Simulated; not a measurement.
# BeSe3: one candidate structure, part 3 of 4

Aim: relax BeSe3 from this start, A15 type (Pm-3n, No. 223), and see where it ends.

DFT PBE, scalar-relativistic, plane waves, PAW. The steps go on from the part before.

## Step 4: The relaxation

input.yaml reads:

```yaml
crystal:
  lattice:
    - [5.2914113224, 0.0, 0.0]
    - [0.0, 5.2914113224, 0.0]
    - [0.0, 0.0, 5.2914113224]
  atoms:
    - { symbol: Be, position: [0.0, 0.0, 0.0] }
    - { symbol: Be, position: [0.5, 0.5, 0.5] }
    - { symbol: Se, position: [0.0, 0.5, 0.25] }
    - { symbol: Se, position: [0.0, 0.5, 0.75] }
    - { symbol: Se, position: [0.25, 0.0, 0.5] }
    - { symbol: Se, position: [0.75, 0.0, 0.5] }
    - { symbol: Se, position: [0.5, 0.75, 0.0] }
    - { symbol: Se, position: [0.5, 0.25, 0.0] }
basis:
  ecutwfc: 420
kpoints:
  mp_grid: { grid: [8, 8, 8] }
hamiltonian:
  xc: pbe
scf:
  occupations: { method: gaussian, width: 0.1 }
output:
  forces: true
  stress: true
  eigenvalues: true
relax:
  adjacent_minimum: "off"
  f_tol: 0.01
  max_steps: 80
  cell: { stress_tol: 0.05 }
```

Launch:

```bash
$ dft run input.yaml --threads 1 --pin off --max-ram 2560MiB --backend cpu --events-out ev --progress --plain --runs-dir out
```

Log:

```text
Warning: RAYON_NUM_THREADS=1 ignored (pool sized by the plan → 1); use --threads N
Engine: dft, x86_64-unknown-linux-gnu
Pseudopotentials: kind: paw
Pseudopotential: Be, paw, valence charge 2, recommended cutoff 420 eV (normal), Be.paw
Pseudopotential: Se, paw, valence charge 16, recommended cutoff 420 eV (normal), Se.paw
Functional definition: PBE
  parameter kappa = 0.804
  parameter beta = 0.06672455060314922
  exchange = pbe_x(kappa = kappa, mu = beta*pi^2/3)
  correlation = pbe_c(beta = beta)
Crystal: 8 atoms, lattice volume = 148.154 Å³
Basis set: ecut = 420 eV, 2945 PW (Γ), exchange–correlation on 72×72×72 points (8 copies of the dense FFT grid, shifted against one another)
Bands: 60, of which v1, the nominal top of the filled ones, is band 50 counted from 1 (49 counted from 0)
Symmetry: 48 space group operations
Space group: Pm-3n (ITA 223), of the structure as read, at distance tolerance 5.3e-5 Å
k-points: 35 of 512
Non-local potential: Be, projectors of the file, l = 0: 2, l = 1: 2, l = 2: 1
Non-local potential: Se, projectors of the file, l = 0: 2, l = 1: 2, l = 2: 3, l = 3: 1
PAW form: soft (Blöchl's): semilocal exchange-correlation on the pseudo side does not see the compensation charge
PAW one-centre angular grid: Be, 110 points (default); XC on 64 Gauss nodes
PAW one-centre angular grid: Se, 590 points (default); XC on 64 Gauss nodes
Initial density: superposition of atomic densities (neutral atoms: chi_scale 0, normalization atom), corrected by the library's trained network
Initial wavefunctions: pseudopotential atomic-orbital guess
Functional: x = pbe(κ = 0.804, μ = 0.2195149727645171), c = pbe(β = 0.06672455060314922)
SCF iter   1: F=—  HF=-32993.788153 eV  |F-HF|=—  |Δ(HF+E_count)|=         —  Δρ=2.11e-3  dr2=8.77e-3  ethr=1.77e-3  ⟨swp⟩=8.3  Hψ=7710  notcnv=0  defer=7
preconditioner: auto → Kerker (q_TF=auto, 2.555 Å⁻¹)  [metal: Δε(μ)=0.017 eV  Ē_g=8.685 eV  σ=0.100 eV  W_gap=0.10  n_scr=32 (ndim 8)  ℏωp=19.3 eV  f_vac=0.000  D(μ)=7.57/eV (n_scr^D=80)]
SCF iter   2: F=—  HF=-32993.787332 eV  |F-HF|=—  |Δ(HF+E_count)|=   8.22e-4  Δρ=1.31e-3  dr2=3.51e-3  ethr=8.77e-6  ⟨swp⟩=1.1  Hψ=2417  notcnv=0  defer=9
SCF iter   3: F=—  HF=-32993.787167 eV  |F-HF|=—  |Δ(HF+E_count)|=   1.64e-4  Δρ=2.65e-4  dr2=1.95e-4  ethr=3.51e-6  ⟨swp⟩=2.1  Hψ=2462  notcnv=0  defer=9
SCF iter   4: F=—  HF=-32993.787099 eV  |F-HF|=—  |Δ(HF+E_count)|=   6.82e-5  Δρ=1.37e-4  dr2=2.91e-5  ethr=1.95e-7  ⟨swp⟩=2.0  Hψ=3753  notcnv=0  defer=9
SCF iter   5: F=—  HF=-32993.787114 eV  |F-HF|=—  |Δ(HF+E_count)|=   1.48e-5  Δρ=3.54e-5  dr2=1.24e-6  ethr=2.91e-8  ⟨swp⟩=2.0  Hψ=2689  notcnv=0  defer=9
SCF iter   6: F=-32993.787114 eV  HF=-32993.787114 eV  |F-HF|=5.73e-9  |Δ(HF+E_count)|=   1.58e-7  Δρ=5.19e-6  dr2=2.49e-8  ethr=1.00e-10  ⟨swp⟩=6.4  Hψ=9672  notcnv=0
SCF 1 converged in 6 iterations: F = -32993.787114 eV  dr2 = 2.49e-8
relax step   1: F+E_penalty+E_count = -32993.78711424 eV  Δ(F+E_penalty+E_count) = +0.000e0 eV  max|allowed force component| = 1.052e-17 eV/Å  Δτ_max = 0.0000 Å  P = +0.572 GPa  Ω = 148.154 Å³  (6 SCF iters, dr2 threshold 1.00e-7 eV, accepted)
Crystal: 8 atoms, lattice volume = 150.818 Å³
Initial density: handed on by an earlier stage of this run
Initial wavefunctions: those handed on with the density
iter 1 solved again at ethr=1.08e-6 eV; its pass at ethr=3.10e-3 eV (dr2=1.08e-3 eV) is discarded
SCF iter   1: F=—  HF=-32993.786499 eV  |F-HF|=—  |Δ(HF+E_count)|=         —  Δρ=5.22e-4  dr2=1.08e-3  ethr=1.08e-6  ⟨swp⟩=2.1  Hψ=8723  notcnv=0
preconditioner: auto → Kerker (q_TF=auto, 2.548 Å⁻¹)  [metal: Δε(μ)=0.008 eV  Ē_g=8.585 eV  σ=0.100 eV  W_gap=0.05  n_scr=32 (ndim 8)  ℏωp=19.1 eV  f_vac=0.000  D(μ)=7.77/eV (n_scr^D=80)]
SCF iter   2: F=—  HF=-32993.786325 eV  |F-HF|=—  |Δ(HF+E_count)|=   1.74e-4  Δρ=3.48e-4  dr2=5.03e-4  ethr=1.08e-6  ⟨swp⟩=1.0  Hψ=2100  notcnv=0
SCF iter   3: F=—  HF=-32993.786269 eV  |F-HF|=—  |Δ(HF+E_count)|=   5.61e-5  Δρ=5.46e-5  dr2=6.12e-6  ethr=5.03e-7  ⟨swp⟩=2.0  Hψ=2447  notcnv=0
SCF iter   4: F=—  HF=-32993.786265 eV  |F-HF|=—  |Δ(HF+E_count)|=   3.87e-6  Δρ=2.93e-5  dr2=1.16e-6  ethr=6.12e-9  ⟨swp⟩=2.0  Hψ=3869  notcnv=0
iter 5 did not close the SCF: its close was put off for the readings that it lacked (scf_convergence_deferred on its scf_iter line)
SCF iter   5: F=-32993.786264 eV  HF=-32993.786264 eV  |F-HF|=4.69e-9  |Δ(HF+E_count)|=   2.23e-7  Δρ=4.59e-6  dr2=2.37e-8  ethr=1.16e-9  ⟨swp⟩=2.9  Hψ=3067  notcnv=0
SCF iter   6: F=-32993.786264 eV  HF=-32993.786264 eV  |F-HF|=9.75e-10  |Δ(HF+E_count)|=   1.06e-8  Δρ=1.10e-6  dr2=2.57e-9  ethr=2.37e-11  ⟨swp⟩=1.9  Hψ=6126  notcnv=0
SCF 2 converged in 6 iterations: F = -32993.786264 eV  dr2 = 2.57e-9
relax step   2: F+E_penalty+E_count = -32993.78626448 eV  Δ(F+E_penalty+E_count) = +8.498e-4 eV  max|allowed force component| = 5.898e-17 eV/Å  Δτ_max = 0.0000 Å  P = -0.628 GPa  Ω = 150.818 Å³  energy of the carried Pulay correction = -2.292e-4 eV  (6 SCF iters, dr2 threshold 8.00e-7 eV, rejected (line search))
Crystal: 8 atoms, lattice volume = 149.412 Å³
iter 1 solved again at ethr=2.98e-7 eV; its pass at ethr=3.10e-3 eV (dr2=2.98e-4 eV) is discarded
SCF iter   1: F=—  HF=-32993.789249 eV  |F-HF|=—  |Δ(HF+E_count)|=         —  Δρ=2.74e-4  dr2=2.93e-4  ethr=2.98e-7  ⟨swp⟩=2.1  Hψ=8523  notcnv=0
preconditioner: auto → Kerker (q_TF=auto, 2.552 Å⁻¹)  [metal: Δε(μ)=0.012 eV  Ē_g=8.625 eV  σ=0.100 eV  W_gap=0.07  n_scr=32 (ndim 8)  ℏωp=19.2 eV  f_vac=0.000  D(μ)=7.61/eV (n_scr^D=80)]
SCF iter   2: F=—  HF=-32993.789202 eV  |F-HF|=—  |Δ(HF+E_count)|=   4.73e-5  Δρ=1.81e-4  dr2=1.34e-4  ethr=2.93e-7  ⟨swp⟩=1.0  Hψ=2100  notcnv=0
SCF iter   3: F=—  HF=-32993.789168 eV  |F-HF|=—  |Δ(HF+E_count)|=   3.43e-5  Δρ=2.97e-5  dr2=1.97e-6  ethr=1.34e-7  ⟨swp⟩=2.0  Hψ=2446  notcnv=0
SCF iter   4: F=—  HF=-32993.789199 eV  |F-HF|=—  |Δ(HF+E_count)|=   3.14e-5  Δρ=1.59e-5  dr2=3.24e-7  ethr=1.97e-9  ⟨swp⟩=2.0  Hψ=3872  notcnv=0
SCF iter   5: F=—  HF=-32993.789199 eV  |F-HF|=—  |Δ(HF+E_count)|=   7.30e-8  Δρ=2.24e-6  dr2=5.01e-9  ethr=3.24e-10  ⟨swp⟩=2.0  Hψ=2651  notcnv=0
SCF iter   6: F=—  HF=-32993.789199 eV  |F-HF|=—  |Δ(HF+E_count)|=   3.11e-9  Δρ=6.39e-7  dr2=8.50e-10  ethr=5.01e-12  ⟨swp⟩=2.0  Hψ=2825  notcnv=0
SCF iter   7: F=-32993.789199 eV  HF=-32993.789199 eV  |F-HF|=1.46e-11  |Δ(HF+E_count)|=  8.00e-11  Δρ=9.88e-8  dr2=1.23e-11  ethr=1.00e-12  ⟨swp⟩=3.0  Hψ=7937  notcnv=0
SCF 3 converged in 7 iterations: F = -32993.789199 eV  dr2 = 1.23e-11
relax step   3: F+E_penalty+E_count = -32993.78919897 eV  Δ(F+E_penalty+E_count) = -2.085e-3 eV  max|allowed force component| = 3.900e-17 eV/Å  Δτ_max = 0.0000 Å  P = -0.009 GPa  Ω = 149.412 Å³  energy of the carried Pulay correction = -1.088e-4 eV  (7 SCF iters, accepted)
Initial wavefunctions: pseudopotential atomic-orbital guess (no wavefunctions were taken with the density)
iter 1 solved again at ethr=5.54e-8 eV; its pass at ethr=3.10e-3 eV (dr2=5.54e-5 eV) is discarded
SCF iter   1: F=—  HF=-32993.788107 eV  |F-HF|=—  |Δ(HF+E_count)|=         —  Δρ=3.69e-4  dr2=4.89e-6  ethr=5.54e-8  ⟨swp⟩=2.5  Hψ=11971  notcnv=0
preconditioner: auto → Kerker (q_TF=auto, 2.552 Å⁻¹)  [metal: Δε(μ)=0.006 eV  Ē_g=8.629 eV  σ=0.100 eV  W_gap=0.03  n_scr=32 (ndim 8)  ℏωp=19.2 eV  f_vac=0.000  D(μ)=7.63/eV (n_scr^D=80)]
SCF iter   2: F=—  HF=-32993.789022 eV  |F-HF|=—  |Δ(HF+E_count)|=   9.15e-4  Δρ=1.87e-4  dr2=1.08e-6  ethr=4.89e-9  ⟨swp⟩=2.0  Hψ=2575  notcnv=0
SCF iter   3: F=—  HF=-32993.789304 eV  |F-HF|=—  |Δ(HF+E_count)|=   2.82e-4  Δρ=1.25e-5  dr2=3.33e-8  ethr=1.08e-9  ⟨swp⟩=2.0  Hψ=2571  notcnv=0
SCF iter   4: F=—  HF=-32993.789305 eV  |F-HF|=—  |Δ(HF+E_count)|=   1.19e-6  Δρ=1.84e-6  dr2=1.26e-8  ethr=3.33e-11  ⟨swp⟩=2.0  Hψ=3179  notcnv=0
SCF iter   5: F=—  HF=-32993.789305 eV  |F-HF|=—  |Δ(HF+E_count)|=  8.59e-10  Δρ=8.26e-7  dr2=2.69e-9  ethr=1.26e-11  ⟨swp⟩=2.9  Hψ=3941  notcnv=0
SCF iter   6: F=-32993.789305 eV  HF=-32993.789305 eV  |F-HF|=3.64e-11  |Δ(HF+E_count)|=  5.68e-10  Δρ=1.74e-7  dr2=7.08e-11  ethr=1.00e-12  ⟨swp⟩=3.0  Hψ=7177  notcnv=0
SCF 4 converged in 6 iterations: F = -32993.789305 eV  dr2 = 7.08e-11
relax step   4: F+E_penalty+E_count = -32993.78930493 eV  Δ(F+E_penalty+E_count) = -1.060e-4 eV  max|allowed force component| = 3.018e-17 eV/Å  Δτ_max = 0.0000 Å  P = -0.009 GPa  Ω = 149.412 Å³  stress off target by 9.02e-3 GPa  SCF on the basis re-selected at this cell (its energy is not comparable with the rows above)  (6 SCF iters)
basis re-selected at this cell: Δ(F+E_penalty+E_count) = -1.060e-4 eV, ΔP = -0.000 GPa vs the last step (what re-selecting the basis moved, of the pressure what is left beyond the Pulay correction that the steps carried, after the strain that the cell walked since its last selection, with what the two solves' SCF thresholds leave and, on support functions, any second-order correction that the steps lacked; it is no measure of the basis error at this ecutwfc). This SCF's stress stands 9.02e-3 GPa from its target on what of the cell is left free (relax.cell.stress_tol is 5.00e-2 GPa) and its largest allowed force component is 3.02e-17 eV/Å (relax.f_tol is 1.00e-2 eV/Å): within both
SCF converged after 6 iterations
Free energy (F): -32993.789305 eV
Harris-Foulkes:  -32993.789305 eV  (|F-HF|=3.64e-11)
Internal energy: -32993.751169 eV  (E = F + TS)
E sigma→0 (E₀):  -32993.770237 eV
Entropy (-TS):   -0.038136 eV (-4.767 meV/atom)
Fermi energy:    10.017894 eV
--- Per-component energies (eV) ---
  E_band       = -2141.279375
  E_kinetic    = 734.155681
  E_local      = -13954.804637  (includes V_loc(G=0)·N_el)
  E_nonlocal   = -3558.180834
  E_hartree    = 6979.083586
  E_xc         = -658.018536
  E_vxc        = -622.175535  (∫ρ·V_xc dr)
  E_paw        = -11590.677447  (= ΣΔE_a)
  E_vpaw       = 1301.561653  (= ΣTr[D̂ρ^β])
  E_aug_tail   = -0.003796  (compensation charges beyond the density's cutoff)
  E_ewald      = -10945.305185
  E_smearing   = -0.038136  (= −TS)
  E_closure    = -0.000000  (closes the sum)
  Σ components = -32993.789305   (vs F -32993.789305, Δ=0.00e0)
--- Forces (eV/Å), atoms counted from 1 ---
  atom   1  Be    -0.00000000     0.00000000    -0.00000000
  atom   2  Be    -0.00000000     0.00000000     0.00000000
  atom   3  Se     0.00000000    -0.00000000    -0.00000000
  atom   4  Se    -0.00000000     0.00000000     0.00000000
  atom   5  Se    -0.00000000     0.00000000     0.00000000
  atom   6  Se     0.00000000    -0.00000000    -0.00000000
  atom   7  Se    -0.00000000    -0.00000000     0.00000000
  atom   8  Se     0.00000000     0.00000000    -0.00000000
  max |Σ_I F_I| component: 9.25e-18 eV/Å
--- Stress (GPa, compression-positive) ---
       -0.009024       0.000000       0.000000
        0.000000      -0.009024       0.000000
        0.000000       0.000000      -0.009024
  P = ⅓ Tr σ = -0.0090 GPa (-0.090 kbar)
--- Band table (eV; the first three rows and the last of 35) ---
  k-point 0: bands = ["-38.3328", "-38.3319", "-38.3319", "-38.2823", "-38.2823", "-38.2823", "-38.2802", "-38.2802", "-38.2802", "-38.2768", "-38.2768", "-38.2768", "-38.2649", "-38.2649", "-38.2649", "-38.2645", "-38.2645", "-38.2645", "-38.1750", "-38.1734", "-38.1734", "-38.1726", "-38.1726", "-38.1726", "-38.1722", "-38.1717", "-38.1717", "-38.1717", "-38.1696", "-38.1696", "-5.8964", "-3.7027", "-3.7027", "-1.5132", "-1.5132", "-1.5132", "3.8133", "3.8133", "3.8689", "4.5442", "4.5442", "4.5442", "7.6996", "7.6996", "7.6996", "7.9306", "7.9306", "7.9306", "9.5858", "10.0126", "10.0126", "10.0126", "10.3149", "13.4522", "13.4522", "13.4522", "13.6840", "13.6840", "13.6840", "15.3421"]
  k-point 1: bands = ["-38.3326", "-38.3319", "-38.3302", "-38.2840", "-38.2822", "-38.2822", "-38.2802", "-38.2800", "-38.2800", "-38.2770", "-38.2766", "-38.2766", "-38.2653", "-38.2653", "-38.2649", "-38.2646", "-38.2646", "-38.2645", "-38.1749", "-38.1734", "-38.1734", "-38.1728", "-38.1728", "-38.1726", "-38.1722", "-38.1718", "-38.1716", "-38.1716", "-38.1696", "-38.1696", "-5.8351", "-3.8220", "-3.6448", "-1.6517", "-1.5026", "-1.5026", "3.5944", "3.7808", "4.1619", "4.5063", "4.5063", "4.9880", "7.2050", "7.2050", "7.6729", "7.7620", "8.6071", "8.6071", "9.7992", "9.7992", "9.8772", "10.0207", "10.2039", "12.9595", "13.7074", "13.7219", "13.7219", "13.7559", "13.7559", "14.8300"]
  k-point 2: bands = ["-38.3325", "-38.3320", "-38.3249", "-38.2894", "-38.2821", "-38.2821", "-38.2799", "-38.2795", "-38.2795", "-38.2774", "-38.2757", "-38.2757", "-38.2668", "-38.2668", "-38.2649", "-38.2647", "-38.2647", "-38.2646", "-38.1746", "-38.1733", "-38.1733", "-38.1731", "-38.1731", "-38.1728", "-38.1723", "-38.1719", "-38.1713", "-38.1713", "-38.1697", "-38.1697", "-5.6542", "-4.1377", "-3.4738", "-1.9948", "-1.4765", "-1.4765", "3.3692", "3.6845", "4.4026", "4.4026", "5.0015", "5.7588", "6.8695", "6.8695", "7.2787", "7.9465", "9.1661", "9.1661", "9.5288", "9.6286", "9.6286", "10.0629", "10.7880", "11.5336", "13.6978", "13.8372", "13.8372", "14.2131", "14.3936", "14.3936"]
  k-point 34: bands = ["-38.3071", "-38.3071", "-38.3071", "-38.3071", "-38.3071", "-38.3071", "-38.2723", "-38.2723", "-38.2723", "-38.2723", "-38.2717", "-38.2717", "-38.2717", "-38.2717", "-38.2717", "-38.2717", "-38.2705", "-38.2705", "-38.1733", "-38.1733", "-38.1733", "-38.1733", "-38.1733", "-38.1733", "-38.1710", "-38.1710", "-38.1710", "-38.1710", "-38.1710", "-38.1710", "-3.4487", "-3.4487", "-3.4487", "-3.4487", "-3.4487", "-3.4487", "3.3554", "3.3554", "7.2064", "7.2064", "7.2064", "7.2064", "7.2064", "7.2064", "9.0393", "9.0393", "9.0393", "9.0393", "9.0393", "9.0393", "9.3761", "9.3761", "9.3761", "9.3761", "12.7598", "12.7598", "13.1985", "13.1985", "13.1985", "13.1985"]
--- Relaxed structure (3 steps of the walk, 2 accepted, 1 SCFs on fresh bases) ---
  F+E_penalty+E_count = -32993.78930493 eV   max|allowed force component| = 3.018e-17 eV/Å   (the final SCF, on the basis selected at the relaxed cell)
  cell:  # Å, volume = 149.4124 Å³
    - [5.306345813507016, -1.6049416203226965e-35, 6.419766481290786e-35]
    - [1.6049416203226965e-35, 5.306345813507016, 0.0]
    - [6.419766481290786e-35, 0.0, 5.306345813507016]
  atoms:
    - { symbol: Be, position: [5.307937078478363e-36, 5.5922908505397035e-36, -9.478459068711355e-38] }
    - { symbol: Be, position: [0.5, 0.5, 0.5] }
    - { symbol: Se, position: [-2.426485521590109e-35, 0.5, 0.25] }
    - { symbol: Se, position: [-2.0473471588416546e-35, 0.5, 0.75] }
    - { symbol: Se, position: [0.25, -2.246394799284593e-35, 0.5] }
    - { symbol: Se, position: [0.75, 2.606576243895625e-35, 0.5] }
    - { symbol: Se, position: [0.5, 0.75, -1.6113380416809328e-36] }
    - { symbol: Se, position: [0.5, 0.25, -1.6113380416809328e-36] }
```

Wall time 2.3 min (1 thread of Intel Xeon Platinum 8259CL at 2.50GHz (Skylake/Cascade Lake), shared host); peak memory 0.59 GiB.

Relaxation path:

```csv
step,energy from step 1 (eV/cell),largest force component (eV/Å),pressure (GPa),volume (Å³)
1,0.0000,0.0000,0.57,148.15
2,0.0008,0.0000,-0.63,150.82
3,-0.0021,0.0000,-0.01,149.41
4,-0.0022,0.0000,-0.01,149.41
```

Step 1 is the start. Step 4 repeats the geometry before it on a plane-wave basis chosen anew for that cell, so its energy need not be comparable with the rows above. Step 2 was tried and not accepted.

|  | before | after | change |
| --- | --- | --- | --- |
| a (Å) | 5.291 | 5.306 | +0.3 % |
| b (Å) | 5.291 | 5.306 | +0.3 % |
| c (Å) | 5.291 | 5.306 | +0.3 % |
| volume (Å³/atom) | 18.52 | 18.68 | +0.8 % |
| shortest distance (Å) | 2.646 | 2.653 | +0.3 % |
| space group (0.01 Å) | Pm-3n | Pm-3n | same |

The run keeps the 48 symmetry operations of the start, so it could not have lowered the symmetry.

## Step 5: Reference for the rattle test

input.yaml reads:

```yaml
crystal:
  lattice:
    - [5.3063458135, 0.0, 0.0]
    - [0.0, 5.3063458135, 0.0]
    - [0.0, 0.0, 5.3063458135]
  atoms:
    - { symbol: Be, position: [0.0, 0.0, 0.0] }
    - { symbol: Be, position: [0.5, 0.5, 0.5] }
    - { symbol: Se, position: [0.0, 0.5, 0.25] }
    - { symbol: Se, position: [1.0, 0.5, 0.75] }
    - { symbol: Se, position: [0.25, 1.0, 0.5] }
    - { symbol: Se, position: [0.75, 0.0, 0.5] }
    - { symbol: Se, position: [0.5, 0.75, 0.0] }
    - { symbol: Se, position: [0.5, 0.25, 0.0] }
basis:
  ecutwfc: 420
kpoints:
  mp_grid: { grid: [4, 4, 4] }
hamiltonian:
  xc: pbe
scf:
  occupations: { method: gaussian, width: 0.1 }
output:
  forces: true
  stress: true
  eigenvalues: true
```

Launch:

```bash
$ dft run input.yaml --threads 1 --pin off --max-ram 2560MiB --backend cpu --events-out ev --progress --plain --runs-dir out
```

Log, shortened:

```text
Warning: RAYON_NUM_THREADS=1 ignored (pool sized by the plan → 1); use --threads N
[...]
[... 4 set-up lines as earlier in the session ...]
[...]
Crystal: 8 atoms, lattice volume = 149.412 Å³
[...]
  atom   5  Se    -0.00000000    -0.00000000     0.00000000
  atom   6  Se     0.00000000     0.00000000     0.00000000
  atom   7  Se     0.00000000     0.00000000     0.00000000
  atom   8  Se    -0.00000000    -0.00000000    -0.00000000
[...]
--- Stress (GPa, compression-positive) ---
       -0.636203       0.000000       0.000000
        0.000000      -0.636203       0.000000
        0.000000       0.000000      -0.636203
  P = ⅓ Tr σ = -0.6362 GPa (-6.362 kbar)
--- Band table (eV; the first three rows and the last of 10) ---
[...]
```

Run time: 9 s. Hardware: 1 thread of Intel Xeon Platinum 8259CL at 2.50GHz (Skylake/Cascade Lake), shared host; peak memory 0.46 GiB.

(Part 3 of 4 ends here.)
